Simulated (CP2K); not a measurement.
# C3H9NSi (SMILES C=C(N)[SiH2]C) at PM6

What is the vertical electron affinity of C3H9NSi at PM6? 

Program for the calculation: CP2K 2026.2.

1 further run of the same task is left out (it didn't finish).

**1. Starting point**

C3H9NSi: 14 atoms, total charge 0, spin state singlet. SMILES: `C=C(N)[SiH2]C`. The shape comes from a force field and isn't a relaxed structure. This is one conformer, not always the lowest.

Bond lengths: C1–C2 1.342 Å, C2–N3 1.361 Å, C2–Si4 1.833 Å, Si4–C5 1.862 Å, C1–H6 1.110 Å, C1–H7 1.090 Å, N3–H8 1.078 Å, N3–H9 1.047 Å, Si4–H10 1.511 Å, Si4–H11 1.541 Å, C5–H12 1.125 Å, C5–H13 1.065 Å, C5–H14 1.115 Å. Some angles: C1–C2–N3 121.5°, C1–C2–Si4 121.8°, N3–C2–Si4 116.7°, C2–Si4–C5 113.7°, C2–C1–H6 120.7°, C2–C1–H7 122.8°, C2–N3–H8 114.7°, C2–N3–H9 118.3°, C2–Si4–H10 110.9°, C2–Si4–H11 110.1°.

**2. Energy and gradient at PM6**

Input file molecule.xyz:

```xyz
14

C      1.086600     1.008700    -1.280400
C      0.569900     0.771300    -0.064900
N      1.238500     1.111000     1.070400
Si    -1.022400    -0.110000     0.150900
C     -0.868800    -1.963800     0.071000
H      0.494500     0.807200    -2.197100
H      2.019100     1.553800    -1.429400
H      2.012700     1.848300     0.934500
H      0.680800     1.329000     1.929200
H     -2.026400     0.326900    -0.890400
H     -1.670100     0.285800     1.491700
H     -0.170900    -2.291800     0.890700
H     -0.505400    -2.243500    -0.890200
H     -1.851100    -2.462000     0.242700
```

Input file run.inp:

```
&GLOBAL
 PROJECT run
 RUN_TYPE ENERGY_FORCE
 PRINT_LEVEL MEDIUM
&END GLOBAL

&FORCE_EVAL
 METHOD QS
 &DFT
  CHARGE 0
  MULTIPLICITY 1
  &QS
   METHOD PM6
   EPS_DEFAULT 1.0E-10
   &SE
    &COULOMB
     CUTOFF [angstrom] 50
     RC_RANGE [angstrom] 0
    &END COULOMB
    &EXCHANGE
     CUTOFF [angstrom] 50
     RC_RANGE [angstrom] 0
    &END EXCHANGE
   &END SE
  &END QS
  &POISSON
   PERIODIC NONE
   POISSON_SOLVER ANALYTIC
  &END POISSON
  &SCF
   SCF_GUESS ATOMIC
   EPS_SCF 1.0E-07
   MAX_SCF 80
   ADDED_MOS 4
   &DIAGONALIZATION
    ALGORITHM STANDARD
   &END DIAGONALIZATION
   &MIXING
    METHOD DIRECT_P_MIXING
    ALPHA 0.4
   &END MIXING
  &END SCF
  &PRINT
   &MOMENTS
    PERIODIC F
    REFERENCE COM
    MAX_MOMENT 1
   &END MOMENTS
   &MO ON
    ENERGIES T
    OCCUPATION_NUMBERS T
    NDIGITS 6
    &EACH
     QS_SCF 0
    &END EACH
    ADD_LAST NUMERIC
   &END MO
   &HIRSHFELD OFF
   &END HIRSHFELD
  &END PRINT
 &END DFT
 &SUBSYS
  &CELL
   ABC [angstrom] 14 14.3 14.1
   PERIODIC NONE
  &END CELL
  &TOPOLOGY
   COORD_FILE_NAME molecule.xyz
   COORD_FILE_FORMAT XYZ
   &CENTER_COORDINATES
   &END CENTER_COORDINATES
  &END TOPOLOGY
 &END SUBSYS
 &PRINT
  &FORCES ON
  &END FORCES
 &END PRINT
&END FORCE_EVAL
```

The run is started by

```
OMP_NUM_THREADS=1 cp2k.psmp -i run.inp -o run.out
```

The log of the run:

```text
CP2K| version string:                                       CP2K version 2026.2
 CP2K| Input file name                                                   run.inp

 GLOBAL| Basis set file name                                           BASIS_SET
 GLOBAL| Potential file name                                           POTENTIAL
 GLOBAL| Coordinate file name                                       molecule.xyz
 GLOBAL| Method name                                                        CP2K
 GLOBAL| Project name                                                        run
 GLOBAL| Run type                                                   ENERGY_FORCE
 GLOBAL| FFT library                                                       FFTW3
 GLOBAL| Diagonalization library                                       ScaLAPACK
 GLOBAL| Global print level                                               MEDIUM
 GLOBAL| Total number of message passing processes                             1
 GLOBAL| Number of threads for this process                                    1
 GLOBAL| CPU model name           Intel(R) Xeon(R) Platinum 8259CL CPU @ 2.50GHz

 CELL| Volume [angstrom^3]:                                          2822.820000
 CELL| Vector a [angstrom]:      14.000     0.000     0.000   |a| =    14.000000
 CELL| Vector b [angstrom]:       0.000    14.300     0.000   |b| =    14.300000
 CELL| Vector c [angstrom]:       0.000     0.000    14.100   |c| =    14.100000
 CELL| Angle (b,c), alpha [degree]:                                    90.000000
 CELL| Angle (a,c), beta  [degree]:                                    90.000000
 CELL| Angle (a,b), gamma [degree]:                                    90.000000
 CELL| Numerically orthorhombic:                                             YES
 CELL| Periodicity                                                          NONE

 GENERATE|  Preliminary Number of Bonds generated:                             0
 GENERATE|  Achieved consistency in connectivity generation.

                                   2008 - 2015

 SEMIEMPIRICAL|                             Coulomb Integral cutoff/taper values
 SEMIEMPIRICAL| Cutoff [a.u.]                                             94.486
 SEMIEMPIRICAL| Taper  [a.u.]                                             94.486
 SEMIEMPIRICAL| Range  [a.u.]                                              0.000

 SEMIEMPIRICAL|                            Exchange Integral cutoff/taper values
 SEMIEMPIRICAL| Cutoff [a.u.]                                             94.486
 SEMIEMPIRICAL| Taper  [a.u.]                                             94.486
 SEMIEMPIRICAL| Range  [a.u.]                                              0.000

 ATOMIC KIND INFORMATION

  1. Atomic kind: C                                     Number of atoms:       3

     Orbital Basis Set                                             Carbon_STO-6G

       Number of orbital shell sets:                                           2
       Number of orbital shells:                                               2
       Number of primitive Cartesian functions:                               12
       Number of Cartesian basis functions:                                    4
       Number of spherical basis functions:                                    4
       Norm type:                                                              2

     AE Potential information for                                         Carbon
       Gaussian exponent of the core charge distribution:               3.373250
       Electronic configuration (s p d ...):                       2   2   0   0

  2. Atomic kind: N                                     Number of atoms:       1

     Orbital Basis Set                                           Nitrogen_STO-6G

       Number of orbital shell sets:                                           2
       Number of orbital shells:                                               2
       Number of primitive Cartesian functions:                               12
       Number of Cartesian basis functions:                                    4
       Number of spherical basis functions:                                    4
       Norm type:                                                              2

     AE Potential information for                                       Nitrogen
       Gaussian exponent of the core charge distribution:               3.555556
       Electronic configuration (s p d ...):                       2   3   0   0

  3. Atomic kind: Si                                    Number of atoms:       1

     Orbital Basis Set                                            Silicon_STO-6G

       Number of orbital shell sets:                                           3
       Number of orbital shells:                                               3
       Number of primitive Cartesian functions:                               18
       Number of Cartesian basis functions:                                   10
       Number of spherical basis functions:                                    9
       Norm type:                                                              2

     AE Potential information for                                        Silicon
       Gaussian exponent of the core charge distribution:               1.623245
       Electronic configuration (s p d ...):                       2   2   0   0

  4. Atomic kind: H                                     Number of atoms:       9

     Orbital Basis Set                                           Hydrogen_STO-6G

       Number of orbital shell sets:                                           1
       Number of orbital shells:                                               1
       Number of primitive Cartesian functions:                                6
       Number of Cartesian basis functions:                                    1
       Number of spherical basis functions:                                    1
       Norm type:                                                              2

     AE Potential information for                                       Hydrogen
       Gaussian exponent of the core charge distribution:              12.500000
       Electronic configuration (s p d ...):                       1   0   0   0

 MOLECULE KIND INFORMATION

 All atoms are their own molecule, skipping detailed information

 TOTAL NUMBERS AND MAXIMUM NUMBERS

  Total number of            - Atomic kinds:                                   4
                             - Atoms:                                         14
                             - Shell sets:                                    20
                             - Shells:                                        20
                             - Primitive Cartesian functions:                120
                             - Cartesian basis functions:                     35
                             - Spherical basis functions:                     34

  Maximum angular momentum of the orbital basis functions:                     2

 MODULE QUICKSTEP: ATOMIC COORDINATES IN ANGSTROM

   Atom Kind Element         X             Y             Z       Z(eff)     Mass
      1    1 C     6      8.090250      8.465550      5.903550   4.0000  12.0107
      2    1 C     6      7.573550      8.228150      7.119050   4.0000  12.0107
      3    2 N     7      8.242150      8.567850      8.254350   5.0000  14.0067
      4    3 Si   14      5.981250      7.346850      7.334850   4.0000  28.0855
      5    1 C     6      6.134850      5.493050      7.254950   4.0000  12.0107
      6    4 H     1      7.498150      8.264050      4.986850   1.0000   1.0079
[... 6 lines of this table left out ...]
     13    4 H     1      6.498250      5.213350      6.293750   1.0000   1.0079
     14    4 H     1      5.152550      4.994850      7.426650   1.0000   1.0079

 SCF PARAMETERS         Density guess:                                    ATOMIC
                        --------------------------------------------------------
                        max_scf:                                              80
                        max_scf_history:                                       0
                        max_diis:                                              4
                        --------------------------------------------------------
                        eps_scf:                                        1.00E-07
                        eps_scf_history:                                0.00E+00
                        eps_diis:                                       1.00E-01
                        eps_eigval:                                     1.00E-05
                        --------------------------------------------------------
                        level_shift [a.u.]:                             0.000000
                        added MOs                                         4    0
                        --------------------------------------------------------
                        Mixing method:                           DIRECT_P_MIXING
                        --------------------------------------------------------
                        No outer SCF

 PW_GRID| Information for grid number                                          1
 PW_GRID| Cutoff [a.u.]                                                      1.0
 PW_GRID| spherical cutoff:                                                   NO
 PW_GRID|   Bounds   1             -6       5                Points:          12
 PW_GRID|   Bounds   2             -7       7                Points:          15
 PW_GRID|   Bounds   3             -6       5                Points:          12
 PW_GRID| Volume element (a.u.^3)   8.819         Volume (a.u.^3)     19049.3338
 PW_GRID| Grid span                                                    FULLSPACE

 POISSON| Solver                                                        ANALYTIC
 POISSON| Periodicity                                                       NONE

 Extrapolation method: initial_guess

 Number of electrons:                                                         30
 Number of occupied orbitals:                                                 15
 Number of molecular orbitals:                                                19

 Number of orbital functions:                                                 34
 Number of independent orbital functions:                                     34

 SCF WAVEFUNCTION OPTIMIZATION

  Step     Update method      Time    Convergence         Total energy    Change
  ------------------------------------------------------------------------------
     1 P_Mix/Diag. 0.40E+00    0.0     0.73345297       -18.7061402011 -1.87E+01
     2 P_Mix/Diag. 0.40E+00    0.0     0.44110498       -21.4944835895 -2.79E+00
     3 P_Mix/Diag. 0.40E+00    0.0     0.26550903       -23.5660034155 -2.07E+00
     4 P_Mix/Diag. 0.40E+00    0.0     0.16049912       -24.9569437291 -1.39E+00
     5 P_Mix/Diag. 0.40E+00    0.0     0.09696830       -25.8468051536 -8.90E-01
     6 DIIS/Diag.  0.56E-02    0.0     0.09524371       -26.4016803356 -5.55E-01
     7 DIIS/Diag.  0.17E-02    0.0     0.01217155       -27.2699826182 -8.68E-01
     8 DIIS/Diag.  0.28E-02    0.0     0.02703512       -27.2699198025  6.28E-05
     9 DIIS/Diag.  0.52E-02    0.0     0.01604700       -27.2691025510  8.17E-04
    10 DIIS/Diag.  0.83E-02    0.0     0.03916731       -27.2678884047  1.21E-03
    11 DIIS/Diag.  0.57E-03    0.0     0.00255617       -27.2700226408 -2.13E-03
    12 DIIS/Diag.  0.12E-03    0.0     0.00037841       -27.2700278373 -5.20E-06
    13 DIIS/Diag.  0.42E-04    0.0     0.00015222       -27.2700281496 -3.12E-07
    14 DIIS/Diag.  0.10E-04    0.0     0.00003942       -27.2700282133 -6.37E-08
    15 DIIS/Diag.  0.19E-05    0.0     0.00000713       -27.2700282165 -3.16E-09
    16 DIIS/Diag.  0.84E-06    0.0     0.00000486       -27.2700282166 -1.36E-10
    17 DIIS/Diag.  0.27E-06    0.0     0.00000057       -27.2700282166 -3.39E-11
    18 DIIS/Diag.  0.17E-06    0.0     0.00000053       -27.2700282166 -1.31E-12
    19 DIIS/Diag.  0.83E-07    0.0     0.00000014       -27.2700282166 -5.97E-13
    20 DIIS/Diag.  0.98E-07    0.0     0.00000015       -27.2700282166  7.82E-14
    21 DIIS/Diag.  0.97E-07    0.0     0.00000016       -27.2700282166 -8.53E-14
    22 DIIS/Diag.  0.69E-07    0.0     0.00000009       -27.2700282166 -4.26E-14

  *** SCF run converged in    22 steps ***

  Core-core repulsion energy [eV]:                           2119.31678308697019
  Core Hamiltonian energy [eV]:                             -1178.50563606674541
  Two-electron integral energy [eV]:                        -3365.73270520383494
  Electronic energy [eV]:                                   -2861.37198866866265

  Total energy [eV]:                                         -742.05520558169280

  Atomic reference energy [eV]:                               742.37313325659022
  Heat of formation [kcal/mol]:                                 7.33158693493697

 MO| EIGENVALUES AND OCCUPATION NUMBERS
 MO|
 MO|  Index      Eigenvalue [a.u.]        Eigenvalue [eV]             Occupation
 MO|      1              -1.164335             -31.683169               2.000000
 MO|      2              -0.937003             -25.497155               2.000000
 MO|      3              -0.906459             -24.666001               2.000000
 MO|      4              -0.737994             -20.081843               2.000000
 MO|      5              -0.663269             -18.048464               2.000000
 MO|      6              -0.591062             -16.083615               2.000000
[... 11 lines of this table left out ...]
 MO|     18               0.045666               1.242626               0.000000
 MO|     19               0.053454               1.454544               0.000000
 MO| Sum:                                                              30.000000
 MO| E(Fermi):           -0.310601 a.u.         -8.451873 eV
 MO| Band gap:            0.323339 a.u.          8.798496 eV

 POPULATION ANALYSIS

  # Atom   Element   Kind        Atomic population                    Net charge
       1      C         1                 4.467206                     -0.467206
       2      C         1                 4.036874                     -0.036874
       5      C         1                 4.766175                     -0.766175
       3      N         2                 5.475401                     -0.475401
       4      Si        3                 3.666994                      0.333006
       6      H         4                 0.834051                      0.165949
[... 6 lines of this table left out ...]
      13      H         4                 0.807013                      0.192987
      14      H         4                 0.802358                      0.197642
 # Total charge                          30.000000                     -0.000000

 SE_DIPOLE| Dipole type                                             non-periodic
 SE_DIPOLE| Moment [a.u.]           0.12820286      -0.36776045      -0.39260611
 SE_DIPOLE| Moment [Debye]          0.32585914      -0.93475375      -0.99790510
 SE_DIPOLE| Derivative [a.u.]       0.00000000       0.00000000       0.00000000

 ENERGY| Total FORCE_EVAL ( QS ) energy [hartree]            -27.270028216624681

 FORCES| Atomic forces [hartree/bohr]
 FORCES|   Atom     x               y               z               |f|
 FORCES|      1 -8.44219638E-03  1.07144194E-02 -2.25392068E-02   2.63454988E-02
 FORCES|      2 -1.31061199E-02 -1.42653486E-03 -3.26503987E-02   3.52115594E-02
 FORCES|      3  4.95491696E-02  4.02858641E-02  5.95413055E-02   8.73111569E-02
 FORCES|      4 -5.34722766E-02 -1.38965145E-02  7.70301836E-03   5.57829183E-02
 FORCES|      5 -5.13057032E-03  1.05455681E-02  2.45276203E-02   2.71870542E-02
 FORCES|      6  1.48011008E-02 -1.59069062E-03  8.24598534E-03   1.70176131E-02
[... 7 lines of this table left out ...]
 FORCES|     14  6.52810376E-03  1.85972848E-03 -1.10202980E-03   6.87671421E-03
 FORCES| Sum     3.33066907E-16 -2.91433544E-16 -1.22818422E-15
 FORCES| Total atomic force                                       1.30548978E-15

 MEMORY| Estimated peak process memory [MiB]                                 188

 -------------------------------------------------------------------------------
 ----                             MULTIGRID INFO                            ----
 -------------------------------------------------------------------------------
 total grid count     :          2352              cutoff [a.u.]            1.00

 -------------------------------------------------------------------------------
 -                                                                             -
 -                                T I M I N G                                  -
 -                                                                             -
 -------------------------------------------------------------------------------
 SUBROUTINE                       CALLS  ASD         SELF TIME        TOTAL TIME
                                MAXIMUM       AVERAGE  MAXIMUM  AVERAGE  MAXIMUM
 CP2K                                 1  1.0    0.005    0.005    0.097    0.097
 qs_forces                            1  2.0    0.000    0.000    0.082    0.082
 qs_energies                          1  3.0    0.000    0.000    0.077    0.077
 scf_env_do_scf                       1  4.0    0.000    0.000    0.073    0.073
 scf_env_do_scf_inner_loop           22  5.0    0.002    0.002    0.073    0.073
 qs_scf_new_mos                      22  6.0    0.000    0.000    0.052    0.052
 calculate_dm_sparse                 22  7.0    0.000    0.000    0.027    0.027
 cp_dbcsr_plus_fm_fm_t               22  8.0    0.000    0.000    0.027    0.027
 dbcsr_multiply_generic              22  9.0    0.001    0.001    0.020    0.020
 rebuild_ks_matrix                   23  6.9    0.000    0.000    0.018    0.018
 build_se_fock_matrix                23  7.9    0.000    0.000    0.018    0.018
 qs_ks_update_qs_env                 22  6.0    0.000    0.000    0.016    0.016
 build_fock_matrix_coulomb           23  8.9    0.005    0.005    0.012    0.012
 eigensolver_simple                  22  7.0    0.001    0.001    0.010    0.010
 make_m2s                            44 10.0    0.001    0.001    0.010    0.010
 -------------------------------------------------------------------------------

 -------------------------------------------------------------------------------
```

Run time: 1.2 s. Hardware: 1 thread of Intel Xeon Platinum 8259CL at 2.50GHz (Skylake/Cascade Lake), shared host; peak memory 0.19 GiB.

(Part 1 of 2 ends here.)
